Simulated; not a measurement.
A first try at a ladder of basis sets of BeSi (charge -1), using the program's Python interface.

Script `basis.py`:
```python
"""How the energy of BeSi(-) converges with the basis."""

import dft as az


def main() -> None:
    geometry_ang = [
        ("Be", [0.0, 0.0, 0.0]),
        ("Si", [0.0, 0.0, 2.175]),
    ]
    geometry = az.Crystal.molecule()
    for symbol, xyz in geometry_ang:
        geometry = geometry.atom(symbol, xyz)

    calculation = (
        geometry.calculation()
        .functional("b3lyp", dispersion="d4")
        .charge(-1)
        .spin("collinear", total=1)
    )

    energies = {}
    for basis in ["cc-pVDZ", "cc-pVTZ", "cc-pVQZ"]:
        r = calculation.basis(gaussian=basis).report
        size = r["n_frozen"] + r["n_occupied"][0] + r["n_virtual"][0]
        energies[basis] = (r["reference_energy_ev"] / 27.211386246, r["free_energy_ev"] / 27.211386246)
        print(f"{basis:14s} {size:4d} orbitals  reference {energies[basis][0]:14.6f} Ha  total {energies[basis][1]:14.6f} Ha")

    last = energies["cc-pVQZ"][1]
    for basis, (_, total) in energies.items():
        print(f"{basis:14s} lies {27.211386 * (total - last):9.4f} eV above cc-pVQZ")


if __name__ == "__main__":
    main()
```

```console
$ python basis.py
Traceback (most recent call last):
  File "basis.py", line 35, in <module>
    main()
    ~~~~^^
  File "basis.py", line 24, in main
    r = calculation.basis(gaussian=basis).report
        ^^^^^^^^^^^^^^^^^^^^^^^^^^^^^^^^^^^^^^^^
AttributeError: 'Calculation' object has no attribute 'report'
```

Find the fault and give the corrected script.

The fault: the calculation is never run. The change:

```diff
--- before
+++ after
@@ -23,3 +23,3 @@
     for basis in ["cc-pVDZ", "cc-pVTZ", "cc-pVQZ"]:
-        r = calculation.basis(gaussian=basis).report
+        r = calculation.basis(gaussian=basis).run(threads=1).report
         size = r["n_frozen"] + r["n_occupied"][0] + r["n_virtual"][0]
```

After the fix:

Running `python basis.py` prints:
```text
cc-pVDZ          32 orbitals  reference    -304.154423 Ha  total    -304.157917 Ha
cc-pVTZ          64 orbitals  reference    -304.170201 Ha  total    -304.173695 Ha
cc-pVQZ         114 orbitals  reference    -304.176462 Ha  total    -304.179956 Ha
cc-pVDZ        lies    0.5997 eV above cc-pVQZ
cc-pVTZ        lies    0.1704 eV above cc-pVQZ
cc-pVQZ        lies    0.0000 eV above cc-pVQZ
```

Reading the output:
- The drop along the ladder measures the basis error, and is no property of the molecule.
- The geometry is a force-field or estimated start, not a minimum of this method, and the last set is no limit. Much of the fall in a total is atomic energy, which cancels in bond and reaction energies.
- The run takes the species as open-shell (spin multiplicity 2), which needn't be its ground state.
- The expectation value of S² is noticeably off S(S+1) in at least one run, so that state is spin-contaminated.
- Total less reference energy is the dispersion correction.
- b3lyp holds the VWN-RPA fit, as in Gaussian; the form of ORCA and Turbomole is b3lyp5.
- For Al to Cl the sets with a tight d function, cc-pV(X+d)Z, are usual.
- The spin state was assumed, and another may lie lower.
- Anions want diffuse functions, which this basis lacks.
- Finished in 23 s on 1 thread of Arm Neoverse V1, on a shared host, peak memory 0.29 GiB.
